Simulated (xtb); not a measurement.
# GFN2-xTB run of CH5AlCl2Si (AlCl2(CH2SiH3))

Aim: the vertical singlet–triplet gap of CH5AlCl2Si (AlCl2(CH2SiH3)) at GFN2-xTB, from 2 runs. 

Program for the calculation: xtb 6.7.1.

15 further runs of the same task are left out: 15 set aside as unsound or not needed.

## Step 1: The molecule

CH5AlCl2Si has 10 atoms, charge 0, and is taken as a singlet. As SMILES, `[SiH3][CH2][Al]([Cl])[Cl]`. Geometry: a GFN2-xTB relaxation, a rough one for these elements and not checked as a minimum.

Bond lengths: Al1–Cl2 2.035 Å, Al1–Cl3 2.034 Å, Al1–C4 1.986 Å, C4–Si5 1.908 Å, C4–H6 1.094 Å, C4–H7 1.094 Å, Si5–H8 1.466 Å, Si5–H9 1.466 Å, Si5–H10 1.467 Å. Some angles: Cl2–Al1–Cl3 118.4°, Cl2–Al1–C4 120.9°, Cl3–Al1–C4 120.7°, Al1–C4–Si5 113.2°, Al1–C4–H6 110.0°, Al1–C4–H7 110.1°, Si5–C4–H6 108.0°, Si5–C4–H7 108.2°, C4–Si5–H8 109.8°, C4–Si5–H9 109.8°.

## Step 2: Energy and gradient at GFN2-xTB

Contents of input.xyz:

```xyz
10
AlCl2(CH2SiH3)
Al     0.845990     1.399180    -0.698070
Cl     2.878430     1.436640    -0.609340
Cl    -0.155760     3.169280    -0.664390
C     -0.142250    -0.323320    -0.745610
Si    -0.613100    -0.967580     0.987930
H     -1.062630    -0.210950    -1.326610
H      0.459480    -1.089190    -1.243330
H      0.598460    -1.179110     1.785850
H     -1.477780     0.005320     1.661990
H     -1.330850    -2.240280     0.851570
```

Run with:

```console
$ xtb --gfn 2 --json --grad -c 0 -- input.xyz | tee out.txt
```

Output:

```text
* xtb version 6.7.1
   ID    Z sym.   atoms
    1   13 Al     1
    2   17 Cl     2, 3
    3    6 C      4
    4   14 Si     5
    5    1 H      6-10

           -------------------------------------------------
          |                Calculation Setup                |
           -------------------------------------------------

          program call               : xtb --gfn 2 --json --grad -c 0 -- input.xyz
          coordinate file            : input.xyz
          omp threads                :                     1

           -------------------------------------------------
          |                 G F N 2 - x T B                 |
           -------------------------------------------------

      * Hamiltonian:
        H0-scaling (s, p, d)           1.850000    2.230000    2.230000
        zeta-weighting                 0.500000
      * Dispersion:
        s8                             2.700000
        a1                             0.520000
        a2                             5.000000
        s9                             5.000000
      * Repulsion:
        kExp                           1.500000    1.000000
        rExp                           1.000000
      * Coulomb:
        alpha                          2.000000
        third order                    shell-resolved
        anisotropic                    true
        a3                             3.000000
        a5                             4.000000
        cn-shift                       1.200000
        cn-exp                         4.000000
        max-rad                        5.000000

          ...................................................
          :                      SETUP                      :
          :.................................................:
          :  # basis functions                  49          :
          :  # atomic orbitals                  45          :
          :  # shells                           19          :
          :  # electrons                        30          :
          :  max. iterations                   250          :
          :  Hamiltonian                  GFN2-xTB          :
          :  restarted?                      false          :
          :  GBSA solvation                  false          :
          :  PC potential                    false          :
          :  electronic temp.          300.0000000     K    :
          :  accuracy                    1.0000000          :
          :  -> integral cutoff          0.2500000E+02      :
          :  -> integral neglect         0.1000000E-07      :
          :  -> SCF convergence          0.1000000E-05 Eh   :
          :  -> wf. convergence          0.1000000E-03 e    :
          :  Broyden damping             0.4000000          :
          :  net charge                          0          :
          :  unpaired electrons                  0          :
          ...................................................

 iter      E             dE          RMSdq      gap      omega  full diag
   1    -16.6983584 -0.166984E+02  0.158E+01    4.48       0.0  T
   2    -16.8064753 -0.108117E+00  0.840E+00    4.07       1.0  T
   3    -16.8118957 -0.542046E-02  0.380E+00    3.92       1.0  T
   4    -16.8199806 -0.808484E-02  0.122E+00    4.06       1.0  T
   5    -16.8204150 -0.434471E-03  0.942E-01    4.00       1.0  T
   6    -16.8207085 -0.293483E-03  0.496E-01    4.04       1.0  T
   7    -16.8208501 -0.141599E-03  0.150E-01    4.04       1.0  T
   8    -16.8208447  0.546123E-05  0.595E-02    4.05       1.0  T
   9    -16.8208572 -0.125891E-04  0.335E-02    4.04       1.0  T
  10    -16.8208576 -0.387711E-06  0.166E-02    4.04       1.9  T
  11    -16.8208578 -0.181201E-06  0.140E-02    4.04       2.3  T
  12    -16.8208590 -0.116165E-05  0.446E-03    4.04       7.1  T
  13    -16.8208590 -0.213106E-07  0.189E-03    4.04      16.8  T
  14    -16.8208590 -0.238591E-08  0.450E-04    4.04      70.3  T
  15    -16.8208590 -0.503160E-09  0.293E-04    4.04     107.8  T

   *** convergence criteria satisfied after 15 iterations ***

         #    Occupation            Energy/Eh            Energy/eV
      -------------------------------------------------------------
         1        2.0000           -1.0490747             -28.5468
       ...           ...                  ...                  ...
         9        2.0000           -0.4447352             -12.1019
        10        2.0000           -0.4443697             -12.0919
        11        2.0000           -0.4384646             -11.9312
        12        2.0000           -0.4331814             -11.7875
        13        2.0000           -0.4315617             -11.7434
        14        2.0000           -0.4186053             -11.3908
        15        2.0000           -0.3951220             -10.7518 (HOMO)
        16                         -0.2466180              -6.7108 (LUMO)
        17                         -0.1863714              -5.0714
        18                         -0.1813944              -4.9360
        19                         -0.1731154              -4.7107
        20                         -0.1501891              -4.0869
       ...                                ...                  ...
        45                          1.2807640              34.8514
      -------------------------------------------------------------
                  HL-Gap            0.1485040 Eh            4.0410 eV
             Fermi-level           -0.3208700 Eh           -8.7313 eV

 SCC (total)                   0 d,  0 h,  0 min,  0.008 sec
 SCC setup                      ...        0 min,  0.000 sec (  0.778%)
 Dispersion                     ...        0 min,  0.000 sec (  0.388%)
 classical contributions        ...        0 min,  0.000 sec (  0.156%)
 integral evaluation            ...        0 min,  0.001 sec ( 15.465%)
 iterations                     ...        0 min,  0.004 sec ( 54.761%)
 molecular gradient             ...        0 min,  0.002 sec ( 27.641%)
 printout                       ...        0 min,  0.000 sec (  0.739%)

         :::::::::::::::::::::::::::::::::::::::::::::::::::::
         ::                     SUMMARY                     ::
         :::::::::::::::::::::::::::::::::::::::::::::::::::::
         :: total energy             -16.717045847252 Eh    ::
         :: gradient norm              0.000394688772 Eh/a0 ::
         :: HOMO-LUMO gap              4.040999441485 eV    ::
         ::.................................................::
         :: SCC energy               -16.820841262235 Eh    ::
         :: -> isotropic ES            0.048096162112 Eh    ::
         :: -> anisotropic ES          0.004001954119 Eh    ::
         :: -> anisotropic XC         -0.000848889044 Eh    ::
         :: -> dispersion             -0.007674741274 Eh    ::
         :: repulsion energy           0.103795414983 Eh    ::
         :: add. restraining           0.000000000000 Eh    ::
         :: total charge               0.000000000000 e     ::
         :::::::::::::::::::::::::::::::::::::::::::::::::::::

           -------------------------------------------------
          |                Property Printout                |
           -------------------------------------------------

    * Orbital Energies and Occupations

         #    Occupation            Energy/Eh            Energy/eV
      -------------------------------------------------------------
         1        2.0000           -1.0490747             -28.5468
       ...           ...                  ...                  ...
         3        2.0000           -0.7285272             -19.8242
         4        2.0000           -0.5647816             -15.3685
         5        2.0000           -0.5093648             -13.8605
         6        2.0000           -0.4760609             -12.9543
         7        2.0000           -0.4538350             -12.3495
         8        2.0000           -0.4491275             -12.2214
         9        2.0000           -0.4447352             -12.1019
        10        2.0000           -0.4443697             -12.0919
        11        2.0000           -0.4384646             -11.9312
        12        2.0000           -0.4331814             -11.7875
        13        2.0000           -0.4315617             -11.7434
        14        2.0000           -0.4186053             -11.3908
        15        2.0000           -0.3951220             -10.7518 (HOMO)
        16                         -0.2466180              -6.7108 (LUMO)
        17                         -0.1863714              -5.0714
        18                         -0.1813944              -4.9360
        19                         -0.1731154              -4.7107
        20                         -0.1501891              -4.0869
        21                         -0.0936263              -2.5477
        22                         -0.0808921              -2.2012
        23                         -0.0581296              -1.5818
        24                         -0.0536472              -1.4598
        25                         -0.0200728              -0.5462
        26                         -0.0169266              -0.4606
       ...                                ...                  ...
        45                          1.2807640              34.8514
      -------------------------------------------------------------
                  HL-Gap            0.1485040 Eh            4.0410 eV
             Fermi-level           -0.3208700 Eh           -8.7313 eV

     #   Z          covCN         q      C6AA      α(0)
     1  13 Al       2.464     0.326    97.696    20.399
     2  17 Cl       0.769    -0.169   104.274    15.620
     3  17 Cl       0.769    -0.169   104.284    15.621
     4   6 C        3.559    -0.248    26.625     7.527
     5  14 Si       3.715     0.459    98.106    18.965
     6   1 H        0.924     0.049     2.332     2.388
     7   1 H        0.924     0.049     2.329     2.386
     8   1 H        0.918    -0.103     5.669     3.724
     9   1 H        0.918    -0.102     5.630     3.711
    10   1 H        0.917    -0.093     5.318     3.607

 Mol. C6AA /au·bohr⁶  :       3021.744837
 Mol. C8AA /au·bohr⁸  :     137960.257914
 Mol. α(0) /au        :         93.948973

Wiberg/Mayer (AO) data.
largest (>0.10) Wiberg bond orders for each atom

 ---------------------------------------------------------------------------
     #   Z sym  total        # sym  WBO       # sym  WBO       # sym  WBO
 ---------------------------------------------------------------------------
     1  13 Al   3.849 --     3 Cl   1.309     2 Cl   1.309     4 C    1.017
     2  17 Cl   1.440 --     1 Al   1.309
     3  17 Cl   1.440 --     1 Al   1.309
     4   6 C    3.953 --     1 Al   1.017     7 H    0.930     6 H    0.929
                             5 Si   0.861
     5  14 Si   3.629 --    10 H    0.894     9 H    0.890     8 H    0.889
                             4 C    0.861
     6   1 H    0.998 --     4 C    0.929
     7   1 H    0.998 --     4 C    0.930
     8   1 H    0.989 --     5 Si   0.889
     9   1 H    0.990 --     5 Si   0.890
    10   1 H    0.991 --     5 Si   0.894
 ---------------------------------------------------------------------------

Topologies differ in total number of bonds
Writing topology from bond orders to xtbtopo.mol

molecular dipole:
                 x           y           z       tot (Debye)
 q only:       -0.468      -0.798       0.129
   full:       -0.314      -0.556      -0.110       1.646
molecular quadrupole (traceless):
                xx          xy          yy          xz          yz          zz
 q only:       -1.758      -0.990      -2.795       0.364       0.858       4.553
  q+dip:       -0.721      -0.832      -1.427       1.295       2.269       2.148
   full:       -2.480      -1.068      -3.530       0.733       1.525       6.010

           -------------------------------------------------
          | TOTAL ENERGY              -16.717045847252 Eh   |
          | GRADIENT NORM               0.000394688772 Eh/α |
          | HOMO-LUMO GAP               4.040999441485 eV   |
           -------------------------------------------------

------------------------------------------------------------------------
------------------------------------------------------------------------
 total:
 * wall-time:     0 d,  0 h,  0 min,  0.014 sec
 *  cpu-time:     0 d,  0 h,  0 min,  0.014 sec
 * ratio c/w:     1.000 speedup
 SCF:
 * wall-time:     0 d,  0 h,  0 min,  0.008 sec
 *  cpu-time:     0 d,  0 h,  0 min,  0.008 sec
 * ratio c/w:     1.000 speedup
```

Standard error:

```text
normal termination of xtb
```

Run time: 0.038 s. Hardware: 1 thread of Intel Xeon 6975P-C (Granite Rapids), shared host.

(Continued in part 2 of 2.)
